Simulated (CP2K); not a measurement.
**GeSiH5 (SMILES [SiH2][GeH3]) at UB3LYP/6-31G(d) (spherical functions)**

What is the vertical doublet–quartet gap of GeSiH5 at UB3LYP/6-31G* (spherical functions)? 

Program for the calculation: CP2K 2026.2.

6 further runs of the same task are left out: 6 set aside as unsound or not needed. Runs told in other sessions of the task aren't counted.

## Step 1: Starting point

The species is GeSiH5 (7 atoms), meant as a doublet with charge 0. SMILES: `[SiH2][GeH3]`. The coordinates come from a PBE0-D4/def2-TZVP relaxation.

Bond lengths: Si1–Ge2 2.370 Å, Si1–H3 1.489 Å, Si1–H4 1.489 Å, Ge2–H5 1.537 Å, Ge2–H6 1.541 Å, Ge2–H7 1.537 Å. Angles: Si1–Ge2–H5 109.6°, Si1–Ge2–H6 112.0°, Si1–Ge2–H7 109.7°, Ge2–Si1–H3 113.4°, Ge2–Si1–H4 113.3°, H5–Ge2–H6 108.4°, H5–Ge2–H7 108.7°, H6–Ge2–H7 108.4°, H3–Si1–H4 109.6°.

## Step 2: The energy at UB3LYP/6-31G(d) (spherical functions)

The input, job.inp:

```
&GLOBAL
  PROJECT_NAME job
  RUN_TYPE ENERGY
  PRINT_LEVEL MEDIUM
&END

&FORCE_EVAL
  METHOD QUICKSTEP
  &DFT
    BASIS_SET_FILE_NAME ./6_31gs.basis
    POTENTIAL_FILE_NAME POTENTIAL
    MULTIPLICITY 2
    SPIN_POLARIZED T
    &QS
      METHOD GAPW
      EPS_DEFAULT 1.0E-10
    &END
    &MGRID
      CUTOFF 280
      REL_CUTOFF 50
      NGRIDS 4
    &END
    &POISSON
      PERIODIC NONE
      POISSON_SOLVER MULTIPOLE
    &END
    &SCF
      SCF_GUESS ATOMIC
      EPS_SCF 1.0E-07
      MAX_SCF 60
      ADDED_MOS 3
      &DIAGONALIZATION
        ALGORITHM STANDARD
      &END
      &MIXING
        METHOD DIRECT_P_MIXING
        ALPHA 0.4
      &END
    &END
    &XC
      &XC_FUNCTIONAL
        &HYB_GGA_XC_B3LYP
        &END
      &END
      &HF
        FRACTION 0.2
        &SCREENING
          EPS_SCHWARZ 1.0E-10
        &END
        &MEMORY
          MAX_MEMORY 1050
        &END
      &END
    &END
    &PRINT
      &MOMENTS
        PERIODIC F
        REFERENCE COM
        MAX_MOMENT 1
      &END
      &MO ON
        ENERGIES T
        OCCUPATION_NUMBERS T
        NDIGITS 6
        &EACH
          QS_SCF 0
        &END
        ADD_LAST NUMERIC
      &END
      &LOWDIN ON
      &END
      &HIRSHFELD OFF
      &END
    &END
  &END
  &SUBSYS
    &CELL
      ABC 10.2 10.7 9.6
      PERIODIC NONE
    &END
    &COORD
      UNIT bohr
      Si    -0.1789571    -2.6902141    -0.3087812
      Ge     0.5455639     1.7285325    -0.1846262
      H      0.3273006    -3.9748499     2.1427605
      H     -2.7521971    -3.3725942    -1.2196292
      H      0.0701088     2.8669035    -2.8138022
      H     -1.1977084     3.0668365     1.7256979
      H      3.3011626     2.2470733     0.5720201
    &END
    &TOPOLOGY
      &CENTER_COORDINATES
      &END
    &END
    &KIND Si
      BASIS_SET 6-31Gs
      POTENTIAL ALL
      LEBEDEV_GRID 194
      RADIAL_GRID 100
    &END
    &KIND Ge
      BASIS_SET 6-31Gs
      POTENTIAL ALL
      LEBEDEV_GRID 194
      RADIAL_GRID 100
    &END
    &KIND H
      BASIS_SET 6-31Gs
      POTENTIAL ALL
      LEBEDEV_GRID 194
      RADIAL_GRID 100
    &END
  &END
&END
```

On the command line:

```sh
$ OMP_NUM_THREADS=1 cp2k.psmp -i job.inp > job.out 2>&1
```

Log:

```text
CP2K| version string:                                       CP2K version 2026.2
[...]
 GLOBAL| Method name                                                        CP2K
[...]
 GLOBAL| Run type                                                         ENERGY
[...]
 DFT| Spin unrestricted (spin-polarized) Kohn-Sham calculation               UKS
 DFT| Multiplicity                                                             2
[...]
 DFT| Charge                                                                   0
[...]
 FUNCTIONAL| HYB_GGA_XC_B3LYP:
[...]
 QS| Method:                                                                GAPW
[...]
 QS| Density cutoff [a.u.]:                                                140.0
[...]
 QS| Relative density cutoff [a.u.]:                                        25.0
[...]
                             - Atoms:                                          7
[...]
                             - Spherical basis functions:                     60
[...]
 Number of electrons:                                                         26
[...]
     1 P_Mix/Diag. 0.40E+00    8.8     0.27839030     -2369.3439213963 -2.37E+03
[...]
    16 DIIS/Diag.  0.35E-07    3.3     0.00000004     -2369.2054874050  1.36E-12
  *** SCF run converged in    16 steps ***
[...]
  Overlap energy of the core charge distribution:               0.00001483302776
  Self energy of the core charge distribution:               -667.64808588435460
  Core Hamiltonian energy:                                  -1863.14712720360376
  Hartree energy:                                             159.82722622672748
  Exchange-correlation energy:                                -17.34826738900679
  Hartree-Fock Exchange energy:                               -19.88741660768216
[...]
  Ideal and single determinant S**2 :                    0.750000       0.752238
[...]
                     Mulliken Population Analysis
 #  Atom  Element  Kind  Atomic population (alpha,beta) Net charge  Spin moment
       1     Si       1         7.428081     6.445918     0.126001     0.982164
       2     Ge       2        16.075197    16.085240    -0.160437    -0.010043
       3     H        3         0.520741     0.526319    -0.047060    -0.005578
       4     H        3         0.520847     0.526405    -0.047252    -0.005557
       5     H        3         0.477143     0.479778     0.043079    -0.002634
       6     H        3         0.500917     0.456764     0.042319     0.044152
       7     H        3         0.477073     0.479577     0.043350    -0.002504
 # Total charge and spin       26.000000    25.000000     0.000000     1.000000
[...]
  Dipole moment [Debye]
    X= -0.3464699E-02 Y=  0.6820493E-01 Z=  0.2022949E-01  Total=      0.0712260
 ENERGY| Total FORCE_EVAL ( QS ) energy [hartree]          -2369.205487404954056
[...]
```

It took 61 s on 1 thread of AMD EPYC 7B13 (Zen 3), shared host; peak memory 0.77 GiB.

## Step 3: The quartet

The input, gas.inp:

```
&GLOBAL
 PROJECT gas
 RUN_TYPE ENERGY
 PRINT_LEVEL MEDIUM
&END

&FORCE_EVAL
 METHOD QUICKSTEP
 &DFT
  BASIS_SET_FILE_NAME ./6_31gs.basis
  POTENTIAL_FILE_NAME POTENTIAL
  MULTIPLICITY 4
  UKS T
  # Quickstep
  &QS
   METHOD GAPW
   EPS_DEFAULT 1.0E-10
  &END
  &MGRID
   CUTOFF 280
   REL_CUTOFF 50
   NGRIDS 4
  &END
  &POISSON
   PERIODIC NONE
   POISSON_SOLVER MULTIPOLE
  &END
  &SCF
   SCF_GUESS ATOMIC
   EPS_SCF 1.0E-06
   MAX_SCF 60
   ADDED_MOS 3
   &DIAGONALIZATION
    ALGORITHM STANDARD
   &END
   &MIXING
    METHOD DIRECT_P_MIXING
    ALPHA 0.4
   &END
  &END
  # functional
  &XC
   &XC_FUNCTIONAL
    &HYB_GGA_XC_B3LYP
    &END
   &END
   &HF
    FRACTION 0.2
    &SCREENING
     EPS_SCHWARZ 1.0E-10
    &END
    &MEMORY
     MAX_MEMORY 1050
    &END
   &END
  &END
  &PRINT
   &MOMENTS
    PERIODIC F
    REFERENCE COM
    MAX_MOMENT 1
   &END
   &MO ON
    ENERGIES T
    OCCUPATION_NUMBERS T
    NDIGITS 6
    &EACH
     QS_SCF 0
    &END
    ADD_LAST NUMERIC
   &END
   &LOWDIN ON
   &END
   &HIRSHFELD OFF
   &END
   &MO_MOLDEN ON
    NDIGITS 8
   &END
  &END
 &END
 # structure
 &SUBSYS
  # box in angstrom
  &CELL
   ABC 10.2 10.7 9.6
   PERIODIC NONE
  &END
  &COORD
   UNIT bohr
   Si    -0.1789571    -2.6902141    -0.3087812
   Ge     0.5455639     1.7285325    -0.1846262
   H      0.3273006    -3.9748499     2.1427605
   H     -2.7521971    -3.3725942    -1.2196292
   H      0.0701088     2.8669035    -2.8138022
   H     -1.1977084     3.0668365     1.7256979
   H      3.3011626     2.2470733     0.5720201
  &END
  &TOPOLOGY
   &CENTER_COORDINATES
   &END
  &END
  &KIND Si
   BASIS_SET 6-31Gs
   POTENTIAL ALL
   LEBEDEV_GRID 194
   RADIAL_GRID 100
  &END
  &KIND Ge
   BASIS_SET 6-31Gs
   POTENTIAL ALL
   LEBEDEV_GRID 194
   RADIAL_GRID 100
  &END
  &KIND H
   BASIS_SET 6-31Gs
   POTENTIAL ALL
   LEBEDEV_GRID 194
   RADIAL_GRID 100
  &END
 &END
&END
```

On the command line:

```sh
$ OMP_NUM_THREADS=1 cp2k.psmp gas.inp > gas.out
```

Log:

```text
CP2K| version string:                                       CP2K version 2026.2
[...]
 GLOBAL| Method name                                                        CP2K
[...]
 GLOBAL| Run type                                                         ENERGY
[...]
 DFT| Spin unrestricted (spin-polarized) Kohn-Sham calculation               UKS
 DFT| Multiplicity                                                             4
[...]
 DFT| Charge                                                                   0
[...]
 FUNCTIONAL| HYB_GGA_XC_B3LYP:
[...]
 QS| Method:                                                                GAPW
[...]
 QS| Density cutoff [a.u.]:                                                140.0
[...]
 QS| Relative density cutoff [a.u.]:                                        25.0
[...]
                             - Atoms:                                          7
[...]
                             - Spherical basis functions:                     60
[...]
 Number of electrons:                                                         27
[...]
     1 P_Mix/Diag. 0.40E+00    8.7     1.59002056     -2369.4511447450 -2.37E+03
[...]
    27 DIIS/Diag.  0.15E-06    3.8     0.00000093     -2368.9550977146 -4.09E-12
  *** SCF run converged in    27 steps ***
[...]
  Overlap energy of the core charge distribution:               0.00001483302776
  Self energy of the core charge distribution:               -667.64808588435460
  Core Hamiltonian energy:                                  -1862.97292998253397
  Hartree energy:                                             159.81953983497277
  Exchange-correlation energy:                                -17.34375594498789
  Hartree-Fock Exchange energy:                               -19.87802958091914
[...]
  Ideal and single determinant S**2 :                    3.750000       3.752392
[...]
                     Mulliken Population Analysis
 #  Atom  Element  Kind  Atomic population (alpha,beta) Net charge  Spin moment
       1     Si       1         7.829253     6.098673     0.072074     1.730580
       2     Ge       2        16.585535    15.709106    -0.294641     0.876428
       3     H        3         0.548327     0.454145    -0.002472     0.094183
       4     H        3         0.551499     0.453243    -0.004742     0.098256
       5     H        3         0.497705     0.425248     0.077047     0.072457
       6     H        3         0.485516     0.437063     0.077421     0.048452
       7     H        3         0.502166     0.422522     0.075312     0.079643
 # Total charge and spin       27.000000    24.000000    -0.000000     3.000000
[...]
  Dipole moment [Debye]
    X= -0.1802999E+00 Y= -0.6806852E+00 Z=  0.5172623E-01  Total=      0.7060566
 ENERGY| Total FORCE_EVAL ( QS ) energy [hartree]          -2368.955097714584554
[...]
```

Wall time 99 s (1 thread of AMD EPYC 7B13 (Zen 3), shared host); peak memory 0.78 GiB.

## Step 4: Summary of results

Level: UB3LYP/6-31G* (spherical functions).

| quantity | value |
| --- | --- |
| doublet: total energy | -2369.20549 Eh |
| doublet: dipole moment | 0.07 D |
| doublet: HOMO energy (highest over α and β) | -5.85 eV |
| doublet: LUMO energy (lowest over α and β) | -2.92 eV |
| doublet: ⟨S²⟩ | 0.752 |
| quartet: total energy | -2368.95510 Eh |
| quartet: dipole moment | 0.71 D |
| quartet: HOMO energy (highest over α and β) | -1.68 eV |
| quartet: ⟨S²⟩ | 3.752 |
| vertical energy of the quartet above the doublet | 6.813 eV |

In words: At this shape the quartet lies 6.81 eV (657 kJ/mol) above the doublet.
